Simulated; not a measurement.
# CoSi2: relaxing cell and atoms, part 2 of 4

The task, for CoSi2: 4 runs in a chain (relaxing cell and atoms).

DFT LDA, scalar-relativistic, plane waves, PAW. The steps go on from the part before.

## (3) Relaxing cell and atoms

It takes the final geometry of step 2: the cell is strained.

input.yaml

```yaml
crystal:
  lattice:
    - [5.3000126511, 0.0, 0.0]
    - [0.0, 5.3000126511, 0.0]
    - [0.0, 0.0, 5.2525498513]
  atoms:
    - { symbol: Co, position: [0.0, 0.0, 0.0] }
    - { symbol: Co, position: [0.0, 0.5, 0.5] }
    - { symbol: Co, position: [0.5, 0.0, 0.5] }
    - { symbol: Co, position: [0.5, 0.5, 0.0] }
    - { symbol: Si, position: [0.25, 0.25, 0.25] }
    - { symbol: Si, position: [0.75, 0.75, 0.75] }
    - { symbol: Si, position: [0.25, 0.75, 0.75] }
    - { symbol: Si, position: [0.75, 0.25, 0.25] }
    - { symbol: Si, position: [0.75, 0.25, 0.75] }
    - { symbol: Si, position: [0.25, 0.75, 0.25] }
    - { symbol: Si, position: [0.75, 0.75, 0.25] }
    - { symbol: Si, position: [0.25, 0.25, 0.75] }
scf:
  occupations: { method: methfessel_paxton, width: 0.1 }
output:
  forces: true
  stress: true
  eigenvalues: true
kpoints:
  mp_grid: { grid: [10, 10, 10] }
hamiltonian:
  xc: lda
relax:
  f_tol: 0.005
  adjacent_minimum: "off"
  cell: { stress_tol: 0.03, fix: [a, b, angles] }
```

Command:

```console
$ dft run input.yaml --threads 4 --pin off --max-ram 10240MiB --backend cpu --events-out ev --progress --plain --runs-dir out
```

The program printed:

```text
Warning: RAYON_NUM_THREADS=4 ignored (pool sized by the plan → 4); use --threads N
Engine: dft, x86_64-unknown-linux-gnu
Pseudopotentials: kind: paw
Pseudopotential: Co, paw, valence charge 17, recommended cutoff 420 eV (normal), Co.paw
Pseudopotential: Si, paw, valence charge 4, recommended cutoff 420 eV (normal), Si.paw
Functional definition: SPW92
  exchange = slater_x
  correlation = pw_c
Crystal: 12 atoms, lattice volume = 147.545 Å³
Basis set: ecut = 420 eV, 2913 PW (Γ)
Bands: 62, of which v1, the nominal top of the filled ones, is band 50 counted from 1 (49 counted from 0)
Symmetry: 64 space group operations
Space group: I4/mmm (ITA 139), of the structure as read, at distance tolerance 5.3e-5 Å
k-points: 126 of 1000
Non-local potential: Co, projectors of the file, l = 0: 3, l = 1: 2, l = 2: 3, l = 3: 1
Non-local potential: Si, projectors of the file, l = 0: 2, l = 1: 2, l = 2: 2
PAW form: soft (Blöchl's): semilocal exchange-correlation on the pseudo side does not see the compensation charge
PAW frozen core: Co, regenerated for the run's functional, and the local potential with it (the file was generated under x = pbe(κ = 0.804, μ = 0.2195149727645171), c = pbe(β = 0.06672455060314922))
PAW frozen core: Si, regenerated for the run's functional, and the local potential with it (the file was generated under x = pbe(κ = 0.804, μ = 0.2195149727645171), c = pbe(β = 0.06672455060314922))
PAW one-centre angular grid: Co, 590 points (default); XC on 64 Gauss nodes
PAW one-centre angular grid: Si, 110 points (default); XC on 64 Gauss nodes
Initial density: superposition of atomic densities (neutral atoms: chi_scale 0, normalization atom), corrected by the library's trained network
Initial wavefunctions: pseudopotential atomic-orbital guess
Functional: x = slater, c = lda
SCF iter   1: F=—  HF=-25127.694646 eV  |F-HF|=—  |Δ(HF+E_count)|=         —  Δρ=1.01e-2  dr2=7.52e-2  ethr=1.77e-3  ⟨swp⟩=7.1  Hψ=32147  notcnv=0  defer=96
preconditioner: auto → Kerker (q_TF=auto, 2.557 Å⁻¹)  [metal: Δε(μ)=0.019 eV  Ē_g=7.262 eV  σ=0.100 eV  W_gap=0.16  n_scr=32 (ndim 8)  ℏωp=25.2 eV  f_vac=0.002  D(μ)=4.04/eV (n_scr^D=26)]
SCF iter   2: F=—  HF=-25127.686236 eV  |F-HF|=—  |Δ(HF+E_count)|=   8.41e-3  S|Δr|=    0.00e0  Δρ=4.22e-3  dr2=1.49e-2  ethr=7.52e-5  ⟨swp⟩=1.7  Hψ=10497  notcnv=0  defer=167
SCF iter   3: F=—  HF=-25127.684822 eV  |F-HF|=—  |Δ(HF+E_count)|=   1.41e-3  S|Δr|=    0.00e0  Δρ=1.11e-3  dr2=1.20e-3  ethr=1.49e-5  ⟨swp⟩=2.5  Hψ=12104  notcnv=0  defer=167
SCF iter   4: F=—  HF=-25127.684797 eV  |F-HF|=—  |Δ(HF+E_count)|=   2.55e-5  S|Δr|=    0.00e0  Δρ=4.51e-4  dr2=2.09e-4  ethr=1.20e-6  ⟨swp⟩=2.0  Hψ=10012  notcnv=0  defer=167
SCF iter   5: F=—  HF=-25127.684788 eV  |F-HF|=—  |Δ(HF+E_count)|=   8.78e-6  S|Δr|=    0.00e0  Δρ=8.07e-5  dr2=1.11e-5  ethr=2.09e-7  ⟨swp⟩=2.1  Hψ=9850  notcnv=0  defer=167
SCF iter   6: F=—  HF=-25127.684781 eV  |F-HF|=—  |Δ(HF+E_count)|=   7.17e-6  S|Δr|=    0.00e0  Δρ=8.43e-5  dr2=8.82e-6  ethr=1.11e-8  ⟨swp⟩=2.0  Hψ=10173  notcnv=0  defer=167
SCF iter   7: F=—  HF=-25127.684780 eV  |F-HF|=—  |Δ(HF+E_count)|=   8.17e-7  S|Δr|=    0.00e0  Δρ=1.82e-5  dr2=3.74e-7  ethr=8.82e-9  ⟨swp⟩=1.8  Hψ=8354  notcnv=0  defer=167
SCF iter   8: F=-25127.684780 eV  HF=-25127.684780 eV  |F-HF|=5.42e-8  |Δ(HF+E_count)|=   1.35e-7  S|Δr|=    0.00e0  Δρ=8.59e-6  dr2=7.24e-8  ethr=1.00e-10  ⟨swp⟩=11.2  Hψ=33462  notcnv=0
SCF 1 converged in 8 iterations: F = -25127.684780 eV  dr2 = 7.24e-8
relax step   1: F+E_penalty+E_count = -25127.68477985 eV  Δ(F+E_penalty+E_count) = +0.000e0 eV  max|allowed force component| = 5.638e-18 eV/Å  Δτ_max = 0.0000 Å  P = -1.194 GPa  Ω = 147.545 Å³  fix = [a, b, alpha, beta, gamma]  reactions: a -1.527, b -1.527 GPa  (8 SCF iters, dr2 threshold 1.00e-7 eV, accepted)
Crystal: 12 atoms, lattice volume = 147.402 Å³
Initial density: handed on by an earlier stage of this run
Initial wavefunctions: those handed on with the density
iter 1 solved again at ethr=1.11e-8 eV; its pass at ethr=3.10e-3 eV (dr2=1.11e-5 eV) is discarded
SCF iter   1: F=—  HF=-25127.685242 eV  |F-HF|=—  |Δ(HF+E_count)|=         —  Δρ=1.11e-4  dr2=1.22e-5  ethr=1.11e-8  ⟨swp⟩=3.1  Hψ=35988  notcnv=0
preconditioner: auto → Kerker (q_TF=auto, 2.557 Å⁻¹)  [metal: Δε(μ)=0.007 eV  Ē_g=7.277 eV  σ=0.100 eV  W_gap=0.06  n_scr=32 (ndim 8)  ℏωp=25.2 eV  f_vac=0.000  D(μ)=3.89/eV (n_scr^D=26)]
SCF iter   2: F=—  HF=-25127.685239 eV  |F-HF|=—  |Δ(HF+E_count)|=   2.49e-6  S|Δr|=    0.00e0  Δρ=6.25e-5  dr2=5.63e-6  ethr=1.11e-8  ⟨swp⟩=1.0  Hψ=7813  notcnv=0
SCF iter   3: F=—  HF=-25127.685238 eV  |F-HF|=—  |Δ(HF+E_count)|=   1.37e-6  S|Δr|=    0.00e0  Δρ=2.00e-5  dr2=9.62e-7  ethr=5.63e-9  ⟨swp⟩=1.4  Hψ=9531  notcnv=0
SCF iter   4: F=-25127.685238 eV  HF=-25127.685238 eV  |F-HF|=7.46e-8  |Δ(HF+E_count)|=   2.75e-7  S|Δr|=    0.00e0  Δρ=7.07e-6  dr2=8.92e-8  ethr=7.00e-10  ⟨swp⟩=5.7  Hψ=29212  notcnv=0
SCF 2 converged in 4 iterations: F = -25127.685238 eV  dr2 = 8.92e-8
relax step   2: F+E_penalty+E_count = -25127.68523778 eV  Δ(F+E_penalty+E_count) = -4.579e-4 eV  max|allowed force component| = 5.508e-17 eV/Å  Δτ_max = 0.0000 Å  P = -0.999 GPa  Ω = 147.402 Å³  energy of the carried Pulay correction = +1.071e-4 eV  fix = [a, b, alpha, beta, gamma]  reactions: a -1.370, b -1.370 GPa  (4 SCF iters, dr2 threshold 7.00e-7 eV, accepted)
Crystal: 12 atoms, lattice volume = 147.267 Å³
iter 1 solved again at ethr=1.11e-8 eV; its pass at ethr=3.10e-3 eV (dr2=1.11e-5 eV) is discarded
SCF iter   1: F=—  HF=-25127.685451 eV  |F-HF|=—  |Δ(HF+E_count)|=         —  Δρ=1.08e-4  dr2=1.22e-5  ethr=1.11e-8  ⟨swp⟩=3.1  Hψ=36011  notcnv=0
preconditioner: auto → Kerker (q_TF=auto, 2.558 Å⁻¹)  [metal: Δε(μ)=0.007 eV  Ē_g=7.283 eV  σ=0.100 eV  W_gap=0.06  n_scr=32 (ndim 8)  ℏωp=25.2 eV  f_vac=0.000  D(μ)=3.88/eV (n_scr^D=26)]
SCF iter   2: F=—  HF=-25127.685449 eV  |F-HF|=—  |Δ(HF+E_count)|=   2.54e-6  S|Δr|=    0.00e0  Δρ=6.02e-5  dr2=5.53e-6  ethr=1.11e-8  ⟨swp⟩=1.0  Hψ=7812  notcnv=0
SCF iter   3: F=—  HF=-25127.685447 eV  |F-HF|=—  |Δ(HF+E_count)|=   1.46e-6  S|Δr|=    0.00e0  Δρ=1.80e-5  dr2=7.92e-7  ethr=5.53e-9  ⟨swp⟩=1.9  Hψ=11665  notcnv=0
SCF iter   4: F=-25127.685447 eV  HF=-25127.685447 eV  |F-HF|=7.69e-8  |Δ(HF+E_count)|=   2.21e-7  S|Δr|=    0.00e0  Δρ=7.44e-6  dr2=8.99e-8  ethr=1.66e-10  ⟨swp⟩=3.5  Hψ=33153  notcnv=0
the search or the solves at the SCF's close seem to have found levels that the self-consistency loop had missed (the run counts 1). By its estimate they hold under 1e-12 electrons; where the run keeps them, the occupations were computed again with them
SCF 3 converged in 4 iterations: F = -25127.685447 eV  dr2 = 8.99e-8
relax step   3: F+E_penalty+E_count = -25127.68544690 eV  Δ(F+E_penalty+E_count) = -2.091e-4 eV  max|allowed force component| = 4.265e-17 eV/Å  Δτ_max = 0.0000 Å  P = -0.813 GPa  Ω = 147.267 Å³  energy of the carried Pulay correction = +2.086e-4 eV  fix = [a, b, alpha, beta, gamma]  reactions: a -1.221, b -1.221 GPa  (4 SCF iters, dr2 threshold 1.66e-7 eV, accepted)
Initial wavefunctions: pseudopotential atomic-orbital guess (no wavefunctions were taken with the density)
iter 1 solved again at ethr=4.04e-6 eV; its pass at ethr=3.10e-3 eV (dr2=4.04e-3 eV) is discarded
SCF iter   1: F=—  HF=-25127.685251 eV  |F-HF|=—  |Δ(HF+E_count)|=         —  Δρ=1.33e-5  dr2=1.25e-7  ethr=4.04e-6  ⟨swp⟩=2.9  Hψ=49563  notcnv=0
eigensolver tolerance schedule: the retry pair's looser diagonalisation over-reported the residual by 32303.80 of it (diagonalisation noise at an unbounded share of the residual, at the tolerance the schedule requests for it); recorded, not acted on — ethr = c·dr2/N_el stays at c = 1.0e-1
SCF iter   2: F=—  HF=-25127.685253 eV  |F-HF|=—  |Δ(HF+E_count)|=   1.95e-6  S|Δr|=    0.00e0  Δρ=6.20e-6  dr2=4.76e-8  ethr=1.25e-10  ⟨swp⟩=3.3  Hψ=17157  notcnv=0
SCF iter   3: F=—  HF=-25127.685253 eV  |F-HF|=—  |Δ(HF+E_count)|=   7.58e-9  S|Δr|=    0.00e0  Δρ=1.47e-6  dr2=4.96e-9  ethr=4.76e-11  ⟨swp⟩=2.1  Hψ=12198  notcnv=0
SCF iter   4: F=—  HF=-25127.685253 eV  |F-HF|=—  |Δ(HF+E_count)|=  2.11e-10  S|Δr|=    0.00e0  Δρ=1.61e-6  dr2=2.59e-9  ethr=4.96e-12  ⟨swp⟩=2.8  Hψ=13744  notcnv=0
SCF iter   5: F=—  HF=-25127.685253 eV  |F-HF|=—  |Δ(HF+E_count)|=  2.66e-10  S|Δr|=    0.00e0  Δρ=4.30e-7  dr2=3.44e-10  ethr=2.59e-12  ⟨swp⟩=2.0  Hψ=9547  notcnv=0
SCF iter   6: F=—  HF=-25127.685253 eV  |F-HF|=—  |Δ(HF+E_count)|=  7.28e-12  S|Δr|=    0.00e0  Δρ=1.52e-7  dr2=4.60e-11  ethr=1.00e-12  ⟨swp⟩=1.0  Hψ=7812  notcnv=0
SCF iter   7: F=-25127.685253 eV  HF=-25127.685253 eV  |F-HF|=0.00e0  |Δ(HF+E_count)|=  1.82e-11  S|Δr|=    0.00e0  Δρ=3.30e-8  dr2=2.60e-12  ethr=1.00e-12  ⟨swp⟩=5.6  Hψ=25632  notcnv=0
SCF 4 converged in 7 iterations: F = -25127.685253 eV  dr2 = 2.60e-12
relax step   4: F+E_penalty+E_count = -25127.68525286 eV  Δ(F+E_penalty+E_count) = +1.940e-4 eV  max|allowed force component| = 4.091e-17 eV/Å  Δτ_max = 0.0000 Å  P = -0.816 GPa  Ω = 147.267 Å³  fix = [a, b, alpha, beta, gamma]  reactions: a -1.223, b -1.223 GPa  stress off target by 3.06e-3 GPa on what of the cell is left free  SCF on the basis re-selected at this cell (its energy is not comparable with the rows above)  (7 SCF iters)
basis re-selected at this cell: Δ(F+E_penalty+E_count) = +1.940e-4 eV, ΔP = -0.003 GPa vs the last step (what re-selecting the basis moved, of the pressure what is left beyond the Pulay correction that the steps carried, after the strain that the cell walked since its last selection, with what the two solves' SCF thresholds leave and, on support functions, any second-order correction that the steps lacked; it is no measure of the basis error at this ecutwfc). This SCF's stress stands 3.06e-3 GPa from its target on what of the cell is left free (relax.cell.stress_tol is 3.00e-2 GPa) and its largest allowed force component is 4.09e-17 eV/Å (relax.f_tol is 5.00e-3 eV/Å): within both
SCF converged after 7 iterations
Stability not checked: this state was not tested for a lower state beside it, because cold or Methfessel-Paxton smearing, or corrected tetrahedra, fill the levels in a way that the test cannot read (fill_not_monotonic; see scf.lower_state_search)
Free energy (F): -25127.685253 eV
Harris-Foulkes:  -25127.685253 eV  (|F-HF|=0.00e0)
Internal energy: -25127.685332 eV  (E = F + TS)
E sigma→0 (E₀):  -25127.685273 eV
Entropy (-TS):   0.000079 eV (0.007 meV/atom)
Fermi energy:    13.302234 eV
--- Per-component energies (eV) ---
  E_band       = -1090.334960
  E_kinetic    = 2206.776642
  E_local      = -16229.368464  (includes V_loc(G=0)·N_el)
  E_nonlocal   = 2040.342432
  E_hartree    = 7059.306550
  E_xc         = -1094.287265
  E_vxc        = -1229.260194  (∫ρ·V_xc dr)
  E_paw        = -9706.733881  (= ΣΔE_a)
  E_vpaw       = -1997.438361  (= ΣTr[D̂ρ^β])
  E_aug_tail   = 0.000100  (compensation charges beyond the density's cutoff)
  E_ewald      = -9406.069095
  E_core_change = 2.347648  (= ΣΔE_core)
  E_smearing   = 0.000079  (= −TS)
  E_closure    = -0.000000  (closes the sum)
  Σ components = -25127.685253   (vs F -25127.685253, Δ=0.00e0)
--- Forces (eV/Å), atoms counted from 1 ---
  atom   1  Co     0.00000000    -0.00000000     0.00000000
  atom   2  Co    -0.00000000     0.00000000     0.00000000
  atom   3  Co     0.00000000    -0.00000000     0.00000000
  atom   4  Co    -0.00000000    -0.00000000     0.00000000
  atom   5  Si     0.00000000     0.00000000     0.00000000
  atom   6  Si    -0.00000000    -0.00000000    -0.00000000
  atom   7  Si     0.00000000     0.00000000     0.00000000
  atom   8  Si    -0.00000000     0.00000000    -0.00000000
  atom   9  Si     0.00000000     0.00000000     0.00000000
  atom  10  Si    -0.00000000    -0.00000000    -0.00000000
  atom  11  Si     0.00000000     0.00000000     0.00000000
  atom  12  Si    -0.00000000    -0.00000000    -0.00000000
  max |Σ_I F_I| component: 1.91e-17 eV/Å
--- Stress (GPa, compression-positive) ---
       -1.222852       0.000000       0.000000
        0.000000      -1.222852       0.000000
        0.000000       0.000000      -0.003062
  P = ⅓ Tr σ = -0.8163 GPa (-8.163 kbar)
--- Band table (eV; the first three rows and the last of 126) ---
  k-point 0: bands = ["-80.7211", "-80.7211", "-80.7211", "-80.7211", "-44.4649", "-44.4649", "-44.4629", "-44.4629", "-44.4628", "-44.4628", "-44.4617", "-44.4617", "-44.4525", "-44.4505", "-44.4505", "-44.4493", "-0.1108", "4.0817", "4.0817", "4.2498", "5.8714", "5.8714", "5.8776", "6.6426", "6.7788", "6.7788", "8.9866", "9.0397", "9.0397", "9.5246", "9.5246", "9.5269", "9.5269", "9.6562", "9.6562", "11.1571", "11.1571", "11.2041", "11.2041", "11.2207", "11.2207", "11.2365", "11.2455", "11.2455", "11.2877", "11.2884", "11.8748", "11.8873", "11.8873", "14.3849", "14.9955", "15.0783", "15.0783", "16.2213", "16.2762", "16.2762", "16.7348", "16.7348", "16.8164", "16.8523", "16.9669", "16.9669"]
  k-point 1: bands = ["-80.7211", "-80.7211", "-80.7211", "-80.7211", "-44.4648", "-44.4648", "-44.4629", "-44.4629", "-44.4628", "-44.4628", "-44.4617", "-44.4617", "-44.4524", "-44.4505", "-44.4505", "-44.4494", "-0.0576", "3.8391", "4.1219", "4.1219", "5.9223", "5.9223", "6.3483", "6.6377", "6.6377", "6.6830", "8.8960", "9.0419", "9.0419", "9.3820", "9.3820", "9.4897", "9.4897", "9.6625", "9.6625", "11.1573", "11.1573", "11.2132", "11.2132", "11.2404", "11.2511", "11.2954", "11.2954", "11.3490", "11.4251", "11.4251", "11.8580", "11.9312", "11.9312", "14.4358", "14.9907", "15.1522", "15.1522", "15.9189", "15.9189", "16.2286", "16.4136", "16.4136", "16.6778", "16.9395", "17.8580", "17.8580"]
  k-point 2: bands = ["-80.7211", "-80.7211", "-80.7211", "-80.7211", "-44.4647", "-44.4647", "-44.4630", "-44.4630", "-44.4628", "-44.4628", "-44.4618", "-44.4618", "-44.4522", "-44.4505", "-44.4505", "-44.4496", "0.1016", "3.1213", "4.2420", "4.2420", "6.0742", "6.0742", "6.2936", "6.2936", "6.8028", "7.2360", "8.6517", "8.8203", "8.8203", "9.0499", "9.0499", "9.4052", "9.4052", "9.9823", "9.9823", "11.0943", "11.1580", "11.1580", "11.1879", "11.1879", "11.2937", "11.5368", "11.5483", "11.5483", "11.6379", "11.6379", "11.8098", "12.1194", "12.1194", "14.5546", "14.9761", "15.0715", "15.0715", "15.3830", "15.3830", "16.1221", "16.2537", "16.8328", "16.8328", "17.3144", "17.8733", "18.9197"]
  k-point 125: bands = ["-80.7211", "-80.7211", "-80.7211", "-80.7211", "-44.4640", "-44.4640", "-44.4640", "-44.4640", "-44.4622", "-44.4622", "-44.4622", "-44.4622", "-44.4506", "-44.4506", "-44.4506", "-44.4506", "3.2976", "3.2976", "3.2976", "3.2976", "3.8813", "3.8813", "3.8813", "3.8813", "9.5053", "9.5053", "9.5053", "9.5053", "9.5338", "9.5338", "9.5338", "9.5338", "10.9920", "10.9920", "10.9920", "10.9920", "11.5494", "11.5494", "11.5494", "11.5494", "11.5578", "11.5578", "11.5578", "11.5578", "12.7993", "12.7993", "12.7993", "12.7993", "12.8771", "12.8771", "12.8771", "12.8771", "16.0801", "16.0801", "16.0801", "16.0801", "16.8736", "16.8736", "16.8736", "16.8736", "16.8929", "16.8929"]
--- Relaxed structure (3 steps of the walk, 3 accepted, 1 SCFs on fresh bases) ---
  F+E_penalty+E_count = -25127.68525286 eV   max|allowed force component| = 4.091e-17 eV/Å   (the final SCF, on the basis selected at the relaxed cell)
  cell:  # Å, volume = 147.2670 Å³
    - [5.3000126511, -5.487069576159642e-129, -6.858836970199552e-130]
    - [-5.487069576159642e-129, 5.3000126511, 4.60531116630398e-128]
    - [-6.79741454964932e-130, 4.564069573822569e-128, 5.242657534678521]
  atoms:
    - { symbol: Co, position: [-9.232414096233039e-36, 4.9089709800598495e-37, -2.983933223800769e-39] }
    - { symbol: Co, position: [-5.115975780423819e-36, 0.5, 0.5] }
    - { symbol: Co, position: [0.5, 4.9089709800598495e-37, 0.5] }
    - { symbol: Co, position: [0.5, 0.5, 6.863046414741757e-38] }
    - { symbol: Si, position: [0.25, 0.25, 0.25] }
    - { symbol: Si, position: [0.75, 0.75, 0.75] }
    - { symbol: Si, position: [0.25, 0.75, 0.75] }
    - { symbol: Si, position: [0.75, 0.25, 0.25] }
    - { symbol: Si, position: [0.75, 0.25, 0.75] }
    - { symbol: Si, position: [0.25, 0.75, 0.25] }
    - { symbol: Si, position: [0.75, 0.75, 0.25] }
    - { symbol: Si, position: [0.25, 0.25, 0.75] }
```

Wall time 65 s (4 threads of Intel Xeon Platinum 8259CL at 2.50GHz (Skylake/Cascade Lake), shared host); peak memory 1.2 GiB.

The steps of the relaxation:

| step | energy from step 1 (eV/cell) | largest force component (eV/Å) | pressure (GPa) | volume (Å³) |
| --- | --- | --- | --- | --- |
| 1 | 0.0000 | 0.0000 | -1.19 | 147.54 |
| 2 | -0.0005 | 0.0000 | -1.00 | 147.40 |
| 3 | -0.0007 | 0.0000 | -0.81 | 147.27 |
| 4 | -0.0005 | 0.0000 | -0.82 | 147.27 |

Step 1 is the start. Step 4 repeats the geometry before it on a plane-wave basis chosen anew for that cell, so its energy need not be comparable with the rows above.

|  | before | after | change |
| --- | --- | --- | --- |
| a (Å) | 5.300 | 5.300 | 0.0 % |
| b (Å) | 5.300 | 5.300 | 0.0 % |
| c (Å) | 5.253 | 5.243 | -0.2 % |
| volume (Å³/atom) | 12.30 | 12.27 | -0.2 % |
| shortest distance (Å) | 2.288 | 2.287 | -0.1 % |
| space group (0.01 Å) | I4/mmm | I4/mmm | same |

Forces and stress were held to the start's 64 operations: a distortion of lower symmetry was not tested.

(Part 2 of 4 ends here.)
